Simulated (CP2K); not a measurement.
# CH8FNSi2 (SMILES FCN[SiH2][SiH3]): a first try and a second

Wanted: energy and gradient of CH8FNSi2, GFN2-xTB.

The results are computed with CP2K 2026.2.

7 further runs of the same task are left out: 4 that didn't finish, 3 set aside as unsound or not needed.

**1. The system as given**

CH8FNSi2 has 13 atoms, charge 0, and is taken as a singlet. SMILES: `FCN[SiH2][SiH3]`. Geometry: a rough force-field guess. This is one conformer, not always the lowest.

Bond lengths: F1–C2 1.380 Å, C2–N3 1.440 Å, N3–Si4 1.668 Å, Si4–Si5 2.374 Å, C2–H6 1.096 Å, C2–H7 1.074 Å, N3–H8 1.060 Å, Si4–H9 1.405 Å, Si4–H10 1.526 Å, Si5–H11 1.457 Å, Si5–H12 1.486 Å, Si5–H13 1.431 Å. Some angles: F1–C2–N3 106.8°, C2–N3–Si4 128.0°, N3–Si4–Si5 113.8°, F1–C2–H6 106.9°, F1–C2–H7 112.8°, N3–C2–H6 111.2°, N3–C2–H7 111.9°, C2–N3–H8 107.4°, Si4–N3–H8 106.9°, N3–Si4–H9 109.1°.

**2. Try one**

Input file molecule.inp:

```
&GLOBAL
 PROJECT_NAME molecule
 RUN_TYPE ENERGY_FORCE
 PRINT_LEVEL MEDIUM
&END GLOBAL

&FORCE_EVAL
 METHOD Quickstep
 &DFT
  CHARGE 4
  MULTIPLICITY 1
  ! Quickstep
  &QS
   METHOD XTB
   EPS_DEFAULT 1.0E-10
   &XTB
    GFN_TYPE TBLITE
    &TBLITE
     METHOD GFN2
    &END TBLITE
    CHECK_ATOMIC_CHARGES F
   &END XTB
  &END QS
  &POISSON
   PERIODIC NONE
   POISSON_SOLVER ANALYTIC
  &END POISSON
  &SCF
   SCF_GUESS ATOMIC
   EPS_SCF 1.0E-06
   MAX_SCF 54
   ADDED_MOS 4
   &DIAGONALIZATION
    ALGORITHM STANDARD
   &END DIAGONALIZATION
   &MIXING
    METHOD DIRECT_P_MIXING
    ALPHA 0.4
   &END MIXING
   &SMEAR ON
    METHOD FERMI_DIRAC
    ELECTRONIC_TEMPERATURE [K] 300
   &END SMEAR
  &END SCF
  &PRINT
   &MOMENTS
    PERIODIC F
    REFERENCE COM
    MAX_MOMENT 1
   &END MOMENTS
   &MO ON
    ENERGIES T
    OCCUPATION_NUMBERS T
    NDIGITS 6
    &EACH
     QS_SCF 0
    &END EACH
    ADD_LAST NUMERIC
   &END MO
   &HIRSHFELD OFF
   &END HIRSHFELD
  &END PRINT
 &END DFT
 &SUBSYS
  &CELL
   ABC [angstrom] 11.5 12.1 14.1
   PERIODIC NONE
  &END CELL
  &COORD
   UNIT bohr
   F     -0.6132161    -2.1901926     3.2856668
   C      0.0187083     0.2980098     3.7407129
   N      1.6123143     1.0949073     1.6837460
   Si     0.7747877     1.7211626    -1.2891712
   Si    -1.1897716    -1.7256979    -3.3837436
   H      1.0421840     0.3409066     5.5397321
   H     -1.6060782     1.4964741     3.9466930
   H      3.1573544    -0.1774453     1.5973855
   H      2.8943045     2.6100897    -2.6191604
   H     -1.1810788     3.8244277    -1.0308456
   H     -1.8574118    -1.0185624    -5.9605741
   H     -3.5218826    -2.5103122    -2.0297548
   H      0.5083363    -3.8295300    -3.4527186
  &END COORD
  &TOPOLOGY
   &CENTER_COORDINATES
   &END CENTER_COORDINATES
  &END TOPOLOGY
 &END SUBSYS
 ! extra output
 &PRINT
  &FORCES ON
  &END FORCES
 &END PRINT
&END FORCE_EVAL
```

Launch:

```console
$ OMP_NUM_THREADS=1 cp2k.psmp molecule.inp > molecule.out
```

Output:

```text
CP2K| version string:                                       CP2K version 2026.2
 CP2K| Input file name                                              molecule.inp

 GLOBAL| Basis set file name                                           BASIS_SET
 GLOBAL| Potential file name                                           POTENTIAL
 GLOBAL| Coordinate file name                                      __STD_INPUT__
 GLOBAL| Method name                                                        CP2K
 GLOBAL| Project name                                                   molecule
 GLOBAL| Run type                                                   ENERGY_FORCE
 GLOBAL| FFT library                                                       FFTW3
 GLOBAL| Diagonalization library                                       ScaLAPACK
 GLOBAL| Global print level                                               MEDIUM
 GLOBAL| Total number of message passing processes                             1
 GLOBAL| Number of threads for this process                                    1
 GLOBAL| CPU model name            Intel(R) Xeon(R) Platinum 8375C CPU @ 2.90GHz

[... 48 lines left out ...]
 xTB| tblite SCC mixer min weight:                                     1.000E+00
 xTB| tblite SCC mixer max weight:                                     1.000E+05
 xTB| tblite SCC mixer weight factor:                                  1.000E-02
[... 149 lines left out ...]
  Step     Update method      Time    Convergence         Total energy    Change
[... 56 lines left out ...]
  Leaving inner SCF loop after reaching    54 steps.

  Core Hamiltonian energy:                                    -15.82359541933746
  Repulsive potential energy:                                   0.14594431562916
  Electrostatic energy:                                         1.41575211957326
  Self-consistent dispersion energy:                           -0.00444777013744
  Non-self consistent dispersion energy:                        0.00001805870710
  Correction for halogen bonding:                               0.00000000000000
  Electronic entropic energy:                                  -0.00223331007192
  Fermi energy:                                                -1.16293483551628

  Total energy:                                               -14.26856200563730
  Total energy (extrapolated to T->0):                        -14.26744535060134

 *******************************************************************************
 *   ___                                                                       *
 *  /   \                                                                      *
 * [ABORT]                                                                     *
 *  \___/     SCF run NOT converged. To continue the calculation regardless,   *
 *    |             please set the keyword IGNORE_CONVERGENCE_FAILURE.         *
 *  O/|                                                                        *
 * /| |                                                                        *
 * / \                                                            qs_scf.F:702 *
 *******************************************************************************

 ===== Routine Calling Stack =====

            4 scf_env_do_scf
            3 qs_energies
            2 qs_forces
            1 CP2K
```

Run time: 1.2 s. Hardware: 1 thread of Intel Xeon Platinum 8375C at 2.90GHz (Ice Lake), shared host; peak memory 0.18 GiB.

**3. Reading the log**

The iterations ended before the threshold was met.

The log says `\___/     SCF run NOT converged. To continue the calculation regardless,`. The fault: the charge typed isn't that of the species meant. To mend it: charge 0 in place of 4.

**4. Second attempt**

Input file qs.inp:

```
&FORCE_EVAL
   METHOD QUICKSTEP
   &DFT
      &QS
         METHOD XTB
         EPS_DEFAULT 1.0E-10
         &XTB
            GFN_TYPE TBLITE
            &TBLITE
               METHOD GFN2
            &END
            CHECK_ATOMIC_CHARGES F
         &END
      &END
      &POISSON
         PERIODIC NONE
         POISSON_SOLVER ANALYTIC
      &END
      &SCF
         SCF_GUESS ATOMIC
         EPS_SCF 1.0E-06
         MAX_SCF 150
         ADDED_MOS 4
         &DIAGONALIZATION
            ALGORITHM STANDARD
         &END
         &MIXING
            METHOD DIRECT_P_MIXING
            ALPHA 0.4
         &END
         &SMEAR ON
            METHOD FERMI_DIRAC
            ELECTRONIC_TEMPERATURE [K] 300
         &END
      &END
      &PRINT
         &MOMENTS
            PERIODIC F
            REFERENCE COM
            MAX_MOMENT 1
         &END
         &MO ON
            ENERGIES T
            OCCUPATION_NUMBERS T
            NDIGITS 6
            &EACH
               QS_SCF 0
            &END
            ADD_LAST NUMERIC
         &END
         &HIRSHFELD OFF
         &END
      &END
   &END
   &SUBSYS
      &CELL
         ABC 11.5 12.1 14.1
         PERIODIC NONE
      &END
      &COORD
         UNIT bohr
         F     -0.6132161    -2.1901926     3.2856668
         C      0.0187083     0.2980098     3.7407129
         N      1.6123143     1.0949073     1.6837460
         Si     0.7747877     1.7211626    -1.2891712
         Si    -1.1897716    -1.7256979    -3.3837436
         H      1.0421840     0.3409066     5.5397321
         H     -1.6060782     1.4964741     3.9466930
         H      3.1573544    -0.1774453     1.5973855
         H      2.8943045     2.6100897    -2.6191604
         H     -1.1810788     3.8244277    -1.0308456
         H     -1.8574118    -1.0185624    -5.9605741
         H     -3.5218826    -2.5103122    -2.0297548
         H      0.5083363    -3.8295300    -3.4527186
      &END
      &TOPOLOGY
         &CENTER_COORDINATES
         &END
      &END
   &END
   &PRINT
      &FORCES ON
      &END
   &END
&END

&GLOBAL
   PROJECT_NAME qs
   RUN_TYPE ENERGY_FORCE
   PRINT_LEVEL MEDIUM
&END
```

Launch:

```console
$ OMP_NUM_THREADS=1 cp2k.psmp -i qs.inp > qs.out 2>&1
```

Output:

```text
CP2K| version string:                                       CP2K version 2026.2
[...]
 GLOBAL| Method name                                                        CP2K
[...]
 GLOBAL| Run type                                                   ENERGY_FORCE
[...]
                             - Atoms:                                         13
[...]
                             - Spherical basis functions:                     38
[...]
 Number of electrons:                                                         32
[...]
  *** SCF run converged in    15 steps ***
[...]
  Fermi energy:                                                -0.22607666701806
[...]
 TB_DIPOLE| Moment [Debye]          0.85327436       1.07600233      -0.28146253
 TB_DIPOLE| Derivative [a.u.]       0.00000000       0.00000000       0.00000000
[...]
 ENERGY| Total FORCE_EVAL ( QS ) energy [hartree]            -17.328728360462033
 FORCES| Atomic forces [hartree/bohr]
 FORCES|   Atom     x               y               z               |f|
 FORCES|      1 -1.15445308E-02 -9.22711435E-04  7.92645570E-03   1.40341115E-02
 FORCES|      2  2.70589647E-02 -4.59768211E-05 -1.70765343E-02   3.19968390E-02
 FORCES|      3  3.78286339E-02 -2.94005107E-02  5.08508910E-02   6.98656475E-02
 FORCES|      4 -6.32886467E-02  4.15872910E-03 -3.98961445E-02   7.49296349E-02
 FORCES|      5 -6.93208721E-03  1.93396259E-02  1.35993505E-02   2.46377211E-02
 FORCES|      6  3.62084527E-03 -2.95876888E-03  5.55709114E-04   4.70889014E-03
 FORCES|      7 -1.32227630E-02  9.19282194E-04 -7.15559650E-03   1.50628384E-02
 FORCES|      8 -1.95306859E-02  2.11469096E-02  8.64627956E-03   3.00565738E-02
 FORCES|      9  2.29686291E-02  9.49454094E-03 -7.85355642E-03   2.60649685E-02
 FORCES|     10  1.15344102E-02 -8.47649709E-03 -4.21917827E-05   1.43141679E-02
 FORCES|     11 -1.26222884E-03 -1.18623293E-03 -2.58131496E-03   3.10862624E-03
 FORCES|     12  5.72581141E-03  6.02776649E-04 -5.10632410E-03   7.69563524E-03
 FORCES|     13  7.04364779E-03 -1.26711665E-02 -1.86702339E-03   1.46170179E-02
[...]
```

Run time: 1 s. Hardware: 1 thread of Intel Xeon Platinum 8375C at 2.90GHz (Ice Lake), shared host; peak memory 0.19 GiB.

**5. Results**

At GFN2-xTB:

| quantity | value |
| --- | --- |
| total energy | -17.32873 Eh |
| dipole moment (from atomic charges alone) | 1.40 D |
| HOMO energy | -9.55 eV |
| LUMO energy | -5.27 eV |
| HOMO–LUMO gap | 4.28 eV |
| largest force on an atom | 3.853 eV/Å |

What this shows: The dipole comes from point charges on the atoms alone, without atomic dipoles, so it is partial. The largest force is 3.85 eV/Å: the shape isn't a stationary point for this species at this level.
